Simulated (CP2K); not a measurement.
# SbH2I (SMILES [SbH2][I]): GFN0-xTB

What is the energy change on altering one bond length of SbH2I at GFN0-xTB? 

Program for the calculation: CP2K 2026.2.

4 further runs of the same task are left out: 3 that didn't finish, 1 set aside as unsound or not needed.

## Step 1: The system as given

The species is SbH2I (4 atoms), meant as a singlet with charge 0. SMILES: `[SbH2][I]`. The shape comes from GFN2-xTB, which is rough for such elements, and wasn't checked as a minimum.

Bond lengths: Sb1–I2 2.696 Å, Sb1–H3 1.703 Å, Sb1–H4 1.702 Å. Angles: I2–Sb1–H3 90.6°, I2–Sb1–H4 90.4°, H3–Sb1–H4 87.9°.

## Step 2: A single-point energy at GFN0-xTB

The input, molecule.pdb:

```
HETATM    1 Sb   MOL A   1      -0.560   0.204   0.682  1.00  0.00          SB
HETATM    2 I    MOL A   1       2.092   0.272   0.204  1.00  0.00           I
HETATM    3 H    MOL A   1      -0.871   0.864  -0.857  1.00  0.00           H
HETATM    4 H    MOL A   1      -0.661  -1.340  -0.028  1.00  0.00           H
END
```

The input, run.inp:

```
&FORCE_EVAL
  METHOD QS
  &DFT
    CHARGE 0
    MULTIPLICITY 1
    &QS
      METHOD XTB
      EPS_DEFAULT 1.0E-10
      &XTB
        GFN_TYPE 0
        CHECK_ATOMIC_CHARGES F
      &END XTB
    &END QS
    &POISSON
      PERIODIC NONE
      POISSON_SOLVER ANALYTIC
    &END POISSON
    &SCF
      SCF_GUESS ATOMIC
      EPS_SCF 1.0E-06
      MAX_SCF 150
      ADDED_MOS 2
      &DIAGONALIZATION
        ALGORITHM STANDARD
      &END DIAGONALIZATION
      &MIXING
        METHOD DIRECT_P_MIXING
        ALPHA 0.4
      &END MIXING
      &SMEAR ON
        METHOD FERMI_DIRAC
        ELECTRONIC_TEMPERATURE [K] 300
      &END SMEAR
    &END SCF
    &PRINT
      &MOMENTS
        PERIODIC F
        REFERENCE COM
        MAX_MOMENT 1
      &END MOMENTS
      &MO ON
        ENERGIES T
        OCCUPATION_NUMBERS T
        NDIGITS 6
        &EACH
          QS_SCF 0
        &END EACH
        ADD_LAST NUMERIC
      &END MO
      &HIRSHFELD OFF
      &END HIRSHFELD
    &END PRINT
  &END DFT
  &SUBSYS
    &CELL
      ABC [angstrom] 13 12.2 11.5
      PERIODIC NONE
    &END CELL
    &TOPOLOGY
      COORD_FILE_NAME molecule.pdb
      COORD_FILE_FORMAT PDB
      CONN_FILE_FORMAT OFF
      &CENTER_COORDINATES
      &END CENTER_COORDINATES
    &END TOPOLOGY
  &END SUBSYS
&END FORCE_EVAL

&GLOBAL
  PROJECT run
  RUN_TYPE ENERGY
  PRINT_LEVEL MEDIUM
&END GLOBAL
```

Command:

```bash
OMP_NUM_THREADS=1 cp2k.psmp -i run.inp -o run.out
```

What it wrote, cut to the lines that bear on the results:

```text
CP2K| version string:                                       CP2K version 2026.2
[...]
 GLOBAL| Method name                                                        CP2K
[...]
 GLOBAL| Run type                                                         ENERGY
[...]
                             - Atoms:                                          4
[...]
                             - Spherical basis functions:                     22
[...]
 Number of electrons:                                                         14
[...]
  Fermi energy:                                                -0.29173800474117
[...]
 TB_DIPOLE| Moment [Debye]         -3.73576650       0.59899552       2.52696078
 TB_DIPOLE| Derivative [a.u.]       0.00000000       0.00000000       0.00000000
[...]
 ENERGY| Total FORCE_EVAL ( QS ) energy [hartree]             -7.291960509765863
[...]
```

It took 0.24 s on 1 thread of Arm Neoverse V1, shared host.

## Step 3: The distorted shape, same level

The input, molecule.pdb:

```
HETATM    1 Sb   MOL A   1      -1.090   0.191   0.777  1.00  0.00          SB
HETATM    2 I    MOL A   1       2.092   0.272   0.204  1.00  0.00           I
HETATM    3 H    MOL A   1      -1.401   0.850  -0.762  1.00  0.00           H
HETATM    4 H    MOL A   1      -1.192  -1.354   0.067  1.00  0.00           H
END
```

The input, run.inp:

```
&FORCE_EVAL
    METHOD QS
    &DFT
        &QS
            METHOD XTB
            EPS_DEFAULT 1.0E-10
            &XTB
                GFN_TYPE 0
                CHECK_ATOMIC_CHARGES F
            &END XTB
        &END QS
        &POISSON
            PERIODIC NONE
            POISSON_SOLVER ANALYTIC
        &END POISSON
        &SCF
            SCF_GUESS ATOMIC
            EPS_SCF 1.0E-06
            MAX_SCF 150
            ADDED_MOS 2
            &DIAGONALIZATION
                ALGORITHM STANDARD
            &END DIAGONALIZATION
            &MIXING
                METHOD DIRECT_P_MIXING
                ALPHA 0.4
            &END MIXING
            &SMEAR ON
                METHOD FERMI_DIRAC
                ELECTRONIC_TEMPERATURE [K] 300
            &END SMEAR
        &END SCF
        &PRINT
            &MOMENTS
                PERIODIC F
                REFERENCE COM
                MAX_MOMENT 1
            &END MOMENTS
            &MO ON
                ENERGIES T
                OCCUPATION_NUMBERS T
                NDIGITS 6
                &EACH
                    QS_SCF 0
                &END EACH
                ADD_LAST NUMERIC
            &END MO
            &HIRSHFELD OFF
            &END HIRSHFELD
        &END PRINT
    &END DFT
    &SUBSYS
        &CELL
            ABC 13.5 12.2 11.5
            PERIODIC NONE
        &END CELL
        &TOPOLOGY
            COORD_FILE_NAME molecule.pdb
            COORD_FILE_FORMAT PDB
            CONN_FILE_FORMAT OFF
            &CENTER_COORDINATES
            &END CENTER_COORDINATES
        &END TOPOLOGY
    &END SUBSYS
&END FORCE_EVAL
&GLOBAL
    PROJECT run
    RUN_TYPE ENERGY
    PRINT_LEVEL MEDIUM
&END GLOBAL
```

Command:

```bash
OMP_NUM_THREADS=1 cp2k.psmp -i run.inp > run.out 2>&1
```

What it wrote, cut to the lines that bear on the results:

```text
CP2K| version string:                                       CP2K version 2026.2
[...]
 GLOBAL| Method name                                                        CP2K
[...]
 GLOBAL| Run type                                                         ENERGY
[...]
                             - Atoms:                                          4
[...]
                             - Spherical basis functions:                     22
[...]
 Number of electrons:                                                         14
[...]
  Fermi energy:                                                -0.34994534994033
[...]
 TB_DIPOLE| Moment [Debye]         -8.66429912       0.47466374       3.40086793
 TB_DIPOLE| Derivative [a.u.]       0.00000000       0.00000000       0.00000000
[...]
 ENERGY| Total FORCE_EVAL ( QS ) energy [hartree]             -7.268346101746778
[...]
```

Wall time 0.24 s (1 thread of Arm Neoverse V1, shared host).

## Step 4: Outcome

At GFN0-xTB:

| quantity | value |
| --- | --- |
| first shape: total energy | -7.29196 Eh |
| first shape: dipole moment (from atomic charges alone) | 4.55 D |
| first shape: HOMO energy | -11.55 eV |
| first shape: LUMO energy | -7.02 eV |
| first shape: HOMO–LUMO gap | 4.53 eV |
| first shape: dispersion energy | -2.08 kJ/mol |
| distorted shape: total energy | -7.26835 Eh |
| distorted shape: dipole moment (from atomic charges alone) | 9.32 D |
| distorted shape: HOMO energy | -11.62 eV |
| distorted shape: LUMO energy | -8.61 eV |
| distorted shape: HOMO–LUMO gap | 3.01 eV |
| distorted shape: dispersion energy | -2.01 kJ/mol |
| energy change with the Sb1–I2 bond stretched from 2.696 to 3.234 Å | 0.643 eV |

In words: With the Sb1–I2 bond stretched from 2.696 to 3.234 Å the energy rises by 0.64 eV (14.8 kcal/mol). The first shape isn't relaxed at this level, so the change isn't measured from a minimum. The dipole (first shape) comes from point charges on the atoms alone, without atomic dipoles, so it is partial. The dipole (distorted shape) comes from point charges on the atoms alone, without atomic dipoles, so it is partial.
